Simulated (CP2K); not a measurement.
# IPEA1-xTB run of CuNH4O (SMILES [NH2][Cu-][OH2+])

Aim: the vertical ionisation energy of CuNH4O at IPEA1-xTB, from 2 runs. 

The calculation is run with CP2K 2026.2.

### Step 1. The molecule

CuNH4O has 7 atoms, charge 0, and is taken as a singlet. As SMILES, `[NH2][Cu-][OH2+]`. The shape comes from GFN2-xTB, which is rough for such elements, and wasn't checked as a minimum. This is one conformer, not always the lowest.

Bond lengths: N1–Cu2 1.770 Å, Cu2–O3 1.861 Å, N1–H4 1.011 Å, N1–H5 1.011 Å, O3–H6 0.972 Å, O3–H7 0.972 Å. Angles: N1–Cu2–O3 175.6°, Cu2–N1–H4 117.6°, Cu2–N1–H5 117.2°, Cu2–O3–H6 100.0°, Cu2–O3–H7 99.8°, H4–N1–H5 106.3°, H6–O3–H7 108.9°.

### Step 2. Energy and forces at IPEA1-xTB

Contents of molecule.xyz:

```xyz
7

N     -1.094380     1.198870    -0.550480
Cu    -0.000880    -0.020650     0.121230
O      1.149070    -1.364360     0.699970
H     -0.784680     2.160840    -0.541550
H     -2.045840     1.204080    -0.210160
H      0.799870    -2.115830     0.192440
H      1.976840    -1.062950     0.288530
```

Contents of calc.inp:

```
&FORCE_EVAL
  METHOD QUICKSTEP
  &DFT
    CHARGE 0
    MULTIPLICITY 1
    &QS
      METHOD XTB
      EPS_DEFAULT 1.0E-10
      &XTB
        GFN_TYPE TBLITE
        &TBLITE
          METHOD IPEA1
        &END TBLITE
        CHECK_ATOMIC_CHARGES F
      &END XTB
    &END QS
    &POISSON
      PERIODIC NONE
      POISSON_SOLVER ANALYTIC
    &END POISSON
    &SCF
      SCF_GUESS ATOMIC
      EPS_SCF 1.0E-06
      MAX_SCF 150
      ADDED_MOS 2
      &DIAGONALIZATION
        ALGORITHM STANDARD
      &END DIAGONALIZATION
      &MIXING
        METHOD DIRECT_P_MIXING
        ALPHA 0.4
      &END MIXING
      &SMEAR ON
        METHOD FERMI_DIRAC
        ELECTRONIC_TEMPERATURE [K] 300
      &END SMEAR
    &END SCF
    &PRINT
      &MOMENTS
        PERIODIC F
        REFERENCE COM
        MAX_MOMENT 1
      &END MOMENTS
      &MO ON
        ENERGIES T
        OCCUPATION_NUMBERS T
        NDIGITS 6
        &EACH
          QS_SCF 0
        &END EACH
        ADD_LAST NUMERIC
      &END MO
      &HIRSHFELD OFF
      &END HIRSHFELD
    &END PRINT
  &END DFT
  &SUBSYS
    &CELL
      ABC [angstrom] 16 16.3 13.3
      PERIODIC NONE
    &END CELL
    &TOPOLOGY
      COORD_FILE_NAME molecule.xyz
      COORD_FILE_FORMAT XYZ
      &CENTER_COORDINATES
      &END CENTER_COORDINATES
    &END TOPOLOGY
  &END SUBSYS
  &PRINT
    &FORCES ON
    &END FORCES
  &END PRINT
&END FORCE_EVAL

&GLOBAL
  PROJECT_NAME calc
  RUN_TYPE ENERGY_FORCE
  PRINT_LEVEL MEDIUM
&END GLOBAL
```

Launch:

```
$ OMP_NUM_THREADS=1 cp2k.psmp -i calc.inp > calc.out 2>&1
```

Output, shortened:

```text
CP2K| version string:                                       CP2K version 2026.2
[...]
 GLOBAL| Method name                                                        CP2K
[...]
 GLOBAL| Run type                                                   ENERGY_FORCE
[...]
                             - Atoms:                                          7
[...]
                             - Spherical basis functions:                     27
[...]
 Number of electrons:                                                         26
[...]
  *** SCF run converged in    19 steps ***
[...]
  Fermi energy:                                                -0.26305844974366
[...]
 TB_DIPOLE| Moment [Debye]          1.01303656      -0.92464466       0.07753725
 TB_DIPOLE| Derivative [a.u.]       0.00000000       0.00000000       0.00000000
[...]
 ENERGY| Total FORCE_EVAL ( QS ) energy [hartree]            -15.269987355486627
 FORCES| Atomic forces [hartree/bohr]
 FORCES|   Atom     x               y               z               |f|
 FORCES|      1 -4.95417847E-03  6.40021257E-03  4.08479827E-04   8.10391639E-03
 FORCES|      2  8.08738875E-03 -9.27635068E-03  9.78228769E-03   1.57209952E-02
 FORCES|      3  2.13464402E-03 -1.72525583E-03 -8.89172857E-03   9.30569985E-03
 FORCES|      4 -4.76623133E-03  1.52139974E-02 -6.67035834E-03   1.72822556E-02
 FORCES|      5 -1.53991238E-02  7.74829312E-03 -3.54689380E-03   1.75997021E-02
 FORCES|      6  1.85086490E-02  9.97351636E-05  5.01999774E-03   1.91776018E-02
 FORCES|      7 -3.61114818E-03 -1.84606317E-02  3.89821545E-03   1.92101900E-02
 FORCES| Sum    -8.71698547E-17 -1.66533454E-16 -8.76035355E-17
 FORCES| Total atomic force                                       2.07379734E-16
[...]
```

Run time: 1.1 s. Hardware: 1 thread of Intel Xeon Platinum 8375C at 2.90GHz (Ice Lake), shared host; peak memory 0.19 GiB.

### Step 3. The doublet cation at the same level

molecule.xyz is that of step 2.

Contents of gas.inp:

```
&GLOBAL
  PROJECT gas
  RUN_TYPE ENERGY_FORCE
  PRINT_LEVEL MEDIUM
&END GLOBAL
&FORCE_EVAL
  METHOD Quickstep
  &DFT
    CHARGE 1
    MULTIPLICITY 2
    SPIN_POLARIZED T
    &QS
      METHOD XTB
      EPS_DEFAULT 1.0E-10
      &XTB
        GFN_TYPE TBLITE
        &TBLITE
          METHOD IPEA1
        &END TBLITE
        CHECK_ATOMIC_CHARGES F
      &END XTB
    &END QS
    &POISSON
      PERIODIC NONE
      POISSON_SOLVER ANALYTIC
    &END POISSON
    &SCF
      SCF_GUESS ATOMIC
      EPS_SCF 1.0E-06
      MAX_SCF 150
      ADDED_MOS 2
      &DIAGONALIZATION
        ALGORITHM STANDARD
      &END DIAGONALIZATION
      &MIXING
        METHOD DIRECT_P_MIXING
        ALPHA 0.4
      &END MIXING
      &SMEAR ON
        METHOD FERMI_DIRAC
        ELECTRONIC_TEMPERATURE [K] 300
      &END SMEAR
    &END SCF
    &PRINT
      &MOMENTS
        PERIODIC F
        REFERENCE COM
        MAX_MOMENT 1
      &END MOMENTS
      &MO ON
        ENERGIES T
        OCCUPATION_NUMBERS T
        NDIGITS 6
        &EACH
          QS_SCF 0
        &END EACH
        ADD_LAST NUMERIC
      &END MO
      &HIRSHFELD OFF
      &END HIRSHFELD
    &END PRINT
  &END DFT
  &SUBSYS
    &CELL
      ABC 16 16.3 13.3
      PERIODIC NONE
    &END CELL
    &TOPOLOGY
      COORD_FILE_NAME molecule.xyz
      COORD_FILE_FORMAT XYZ
      &CENTER_COORDINATES
      &END CENTER_COORDINATES
    &END TOPOLOGY
  &END SUBSYS
  &PRINT
    &FORCES ON
    &END FORCES
  &END PRINT
&END FORCE_EVAL
```

Launch:

```
$ OMP_NUM_THREADS=1 cp2k.psmp -i gas.inp > gas.out 2>&1
```

Output, shortened:

```text
CP2K| version string:                                       CP2K version 2026.2
[...]
 GLOBAL| Method name                                                        CP2K
[...]
 GLOBAL| Run type                                                   ENERGY_FORCE
[...]
                             - Atoms:                                          7
[...]
                             - Spherical basis functions:                     27
[...]
 Number of electrons:                                                         13
[...]
  *** SCF run converged in    22 steps ***
[...]
  Fermi energy:                                                -0.54185500203124
[...]
 TB_DIPOLE| Moment [Debye]          0.45900240      -0.18443277      -0.50429128
 TB_DIPOLE| Derivative [a.u.]       0.00000000       0.00000000       0.00000000
[...]
 ENERGY| Total FORCE_EVAL ( QS ) energy [hartree]            -14.836879265581222
 FORCES| Atomic forces [hartree/bohr]
 FORCES|   Atom     x               y               z               |f|
 FORCES|      1  1.41517556E-02 -1.26733156E-02  2.06259905E-02   2.80413373E-02
 FORCES|      2 -5.81808421E-03  4.59692358E-03 -2.61167665E-03   7.86146711E-03
 FORCES|      3 -7.96672922E-03  9.31449922E-03 -1.63512120E-02   2.04350386E-02
 FORCES|      4 -5.19373806E-03  1.52623919E-02 -8.82959256E-03   1.83814370E-02
 FORCES|      5 -1.62022512E-02  7.67557070E-03 -6.41345771E-03   1.90410023E-02
 FORCES|      6  1.96381307E-02 -4.33111986E-03  7.82474069E-03   2.15787243E-02
 FORCES|      7  1.39091638E-03 -1.98449499E-02  5.75520768E-03   2.07093965E-02
 FORCES| Sum    -1.32272665E-16 -1.21430643E-16  8.93382590E-17
 FORCES| Total atomic force                                       2.00556186E-16
[...]
```

Wall time 1.2 s (1 thread of Intel Xeon Platinum 8375C at 2.90GHz (Ice Lake), shared host); peak memory 0.19 GiB.

### Step 4. Summary of results

Level: IPEA1-xTB.

| quantity | value |
| --- | --- |
| singlet CuNH4O: total energy | -15.26999 Eh |
| singlet CuNH4O: dipole moment (from atomic charges alone) | 1.37 D |
| singlet CuNH4O: HOMO energy | -9.06 eV |
| singlet CuNH4O: LUMO energy | -6.26 eV |
| singlet CuNH4O: HOMO–LUMO gap | 2.80 eV |
| singlet CuNH4O: largest force on an atom | 0.988 eV/Å |
| doublet cation: total energy | -14.83688 Eh |
| doublet cation: HOMO energy (highest over α and β) | -14.92 eV |
| doublet cation: LUMO energy (lowest over α and β) | -14.57 eV |
| doublet cation: largest force on an atom | 1.442 eV/Å |
| vertical ionisation energy (to the doublet cation) | 11.785 eV |

**Reading.** The vertical ionisation energy comes to 11.79 eV (1137 kJ/mol). The largest force (singlet CuNH4O) is 0.99 eV/Å: the shape isn't a stationary point for this species at this level. xTB total energies overstate such differences by several eV unless an empirical shift is taken off; none is applied here. The dipole (singlet CuNH4O) comes from point charges on the atoms alone, without atomic dipoles, so it is partial.
